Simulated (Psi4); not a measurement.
# BClF2 (chlorodifluoroborane): TPSS/aug-cc-pVDZ

Aim: the vertical ionisation energy of BClF2 (chlorodifluoroborane) at TPSS/aug-cc-pVDZ, from 2 runs. 

The calculation is run with Psi4 1.11.

3 further runs of the same task are left out: 3 set aside as unsound or not needed.

### Step 1. Starting point

The species is BClF2 (4 atoms), meant as a singlet with charge 0. SMILES: `FB(F)Cl`. The shape is that of a PBE0-D4/def2-TZVP optimisation.

Bond lengths: F1–B2 1.310 Å, B2–F3 1.310 Å, B2–Cl4 1.740 Å. Angles: F1–B2–F3 119.0°, F1–B2–Cl4 120.5°, F3–B2–Cl4 120.5°.

### Step 2. Energy and gradient at TPSS/aug-cc-pVDZ

bclf2.inp

```
memory 1600 mb

molecule molecule1 {
  0 1
  F     -0.173700    -1.254300    -0.546300
  B     -0.067100    -0.041300    -0.062000
  F     -1.011600     0.830100    -0.317700
  Cl     1.307900     0.405300     0.905700
  units angstrom
  symmetry c1
}

set {
  puream true
  e_convergence 1e-09
  d_convergence 1e-08
  scf_type pk
  dft_radial_points 99
  dft_spherical_points 590
}

result, w = gradient('tpss/aug-cc-pVDZ', return_wfn=True)
oeprop(w, 'WIBERG_LOWDIN_INDICES', 'DIPOLE', 'MAYER_INDICES')
```

Run with:

```
$ psi4 -n 1 bclf2.inp bclf2.out
```

bclf2.out:

```text
[...]
  Running in c1 symmetry.
[...]
  Nuclear repulsion =  142.136300753478139
[...]
  Multiplicity = 1
[...]
  Nalpha       = 20
  Nbeta        = 20
[...]
    Number of basis functions: 96
[...]
   @RKS iter   1:  -684.85133862300358   -2.05048e-01   5.71765e-03 ADIIS/DIIS
[...]
   @RKS iter  11:  -684.96177650767265   -1.47793e-12   1.83680e-09 DIIS
[...]
    Orbital Energies [Eh]
    ---------------------
    Doubly Occupied:
       1A   -101.032882     2A    -24.478382     3A    -24.478330
       4A     -9.271999     5A     -7.049692     6A     -7.043359
       7A     -7.041335     8A     -6.763928     9A     -1.199048
      10A     -1.171635    11A     -0.809143    12A     -0.552675
      13A     -0.513319    14A     -0.478728    15A     -0.469571
      16A     -0.410858    17A     -0.396485    18A     -0.384303
      19A     -0.328640    20A     -0.312631
[...]
  @RKS Final Energy:  -684.96177650767265
   => Energetics <=
    Nuclear Repulsion Energy =            142.1363007534781389
    One-Electron Energy =               -1229.4473145905863021
    Two-Electron Energy =                 455.6922206671670779
    DFT Exchange-Correlation Energy =     -53.3429833377314466
    Empirical Dispersion Energy =           0.0000000000000000
    VV10 Nonlocal Energy =                  0.0000000000000000
    Total Energy =                       -684.9617765076726528
[...]
  -Total Gradient:
     Atom            X                  Y                   Z
    ------   -----------------  -----------------  -----------------
       1        0.001826472848     0.024127378714     0.009453681260
       2       -0.012479181496    -0.003920795730    -0.008724330072
       3        0.018672071708    -0.017602909207     0.004918777470
       4       -0.007992681618    -0.002595020354    -0.005629155069
[...]
 Multipole Moments:
 ------------------------------------------------------------------------------------
     Multipole            Electronic (a.u.)      Nuclear  (a.u.)        Total (a.u.)
 ------------------------------------------------------------------------------------
 L = 1.  Multiply by 2.5417464519 to convert [e a0] to [Debye]
 Dipole X            :         -0.9454809            0.9901965            0.0447156
 Dipole Y            :         -0.3068027            0.3216348            0.0148321
 Dipole Z            :         -0.6652529            0.6969061            0.0316532
 Magnitude           :                                                    0.0567574
[...]
```

Run time: 36 s. Hardware: 1 thread of Intel Xeon Platinum 8488C (Sapphire Rapids), shared host; peak memory 0.96 GiB.

### Step 3. The doublet cation

calc.inp

```
memory 1600 MB

molecule {
  1 2
  F     -0.32824543    -2.37028348    -1.03235738
  B     -0.12680062    -0.07804569    -0.11716302
  F     -1.91164695     1.56866166    -0.60036599
  Cl     2.47157280     0.76590600     1.71152495
  units bohr
  symmetry c1
}

set reference uks
set puream true
set e_convergence 1e-09
set d_convergence 1e-08
set scf_type pk
set dft_radial_points 99
set dft_spherical_points 590
set maxiter 100

E, wfn = gradient("tpss/aug-cc-pVDZ", return_wfn=True)
oeprop(wfn, "LOWDIN_CHARGES", "DIPOLE", "WIBERG_LOWDIN_INDICES")
print_variables()
```

Run with:

```
$ psi4 -i calc.inp -o calc.out -n 1
```

calc.out:

```text
[...]
  Running in c1 symmetry.
[...]
  Nuclear repulsion =  142.136300707000061
[...]
  Multiplicity = 2
[...]
  Nalpha       = 20
  Nbeta        = 19
[...]
    Number of basis functions: 96
[...]
   @UKS iter   1:  -684.37010266631944    2.76188e-01   5.74256e-03 DIIS/ADIIS
[...]
   @UKS iter  13:  -684.50205550518899   -1.13687e-12   5.06458e-09 DIIS
[...]
   @S^2 Observed:                7.524116501E-01
[...]
    Orbital Energies [Eh]
    ---------------------
    Alpha Occupied:
       1A   -101.411264     2A    -24.749641     3A    -24.749615
       4A     -9.644776     5A     -7.429333     6A     -7.417964
       7A     -7.410279     8A     -7.041584     9A     -1.461135
      10A     -1.434379    11A     -1.160405    12A     -0.814354
      13A     -0.774117    14A     -0.770502    15A     -0.725194
      16A     -0.688597    17A     -0.671652    18A     -0.662619
      19A     -0.649223    20A     -0.644150
    Alpha Virtual:
      21A     -0.307727    22A     -0.246827    23A     -0.182870
      24A     -0.140564    25A     -0.134213    26A     -0.119427
[...]
  @UKS Final Energy:  -684.50205550518899
   => Energetics <=
    Nuclear Repulsion Energy =            142.1363007070000606
    One-Electron Energy =               -1217.3688170016791901
    Two-Electron Energy =                 443.6917776885047715
    DFT Exchange-Correlation Energy =     -52.9613168990146690
    Empirical Dispersion Energy =           0.0000000000000000
    VV10 Nonlocal Energy =                  0.0000000000000000
    Total Energy =                       -684.5020555051889914
[...]
  -Total Gradient:
     Atom            X                  Y                   Z
    ------   -----------------  -----------------  -----------------
       1       -0.011438446122     0.010866035469    -0.002991466579
       2        0.034713048933     0.011382800907     0.024479937093
       3       -0.000969792206    -0.015011399993    -0.005790311776
       4       -0.022278457433    -0.007228877879    -0.015679410485
[...]
 Multipole Moments:
 ------------------------------------------------------------------------------------
     Multipole            Electronic (a.u.)      Nuclear  (a.u.)        Total (a.u.)
 ------------------------------------------------------------------------------------
 L = 1.  Multiply by 2.5417464519 to convert [e a0] to [Debye]
 Dipole X            :         -0.1485090            0.9901965            0.8416875
 Dipole Y            :         -0.0480966            0.3216348            0.2735382
 Dipole Z            :         -0.1043647            0.6969061            0.5925415
 Magnitude           :                                                    1.0650664
[...]
```

Run time: 53 s. Hardware: 1 thread of Intel Xeon Platinum 8488C (Sapphire Rapids), shared host; peak memory 0.95 GiB.

### Step 4. Results

At TPSS/aug-cc-pVDZ:

| quantity | value |
| --- | --- |
| singlet BClF2: total energy | -684.96178 Eh |
| singlet BClF2: dipole moment | 0.14 D |
| singlet BClF2: HOMO energy | -8.51 eV |
| singlet BClF2: LUMO energy | -1.21 eV |
| singlet BClF2: HOMO–LUMO gap | 7.30 eV |
| singlet BClF2: largest force on an atom | 1.344 eV/Å |
| doublet cation: total energy | -684.50206 Eh |
| doublet cation: HOMO energy (highest over α and β) | -17.22 eV |
| doublet cation: LUMO energy (lowest over α and β) | -16.38 eV |
| doublet cation: ⟨S²⟩ | 0.752 |
| doublet cation: largest force on an atom | 2.261 eV/Å |
| vertical ionisation energy (to the doublet cation) | 12.510 eV |

What this shows: Removing an electron at fixed nuclei costs 12.51 eV (1207 kJ/mol). The largest force (singlet BClF2) is 1.34 eV/Å: the shape isn't a stationary point for this species at this level. The negative HOMO energy of the first species, 8.51 eV, lies 4.00 eV below that difference.
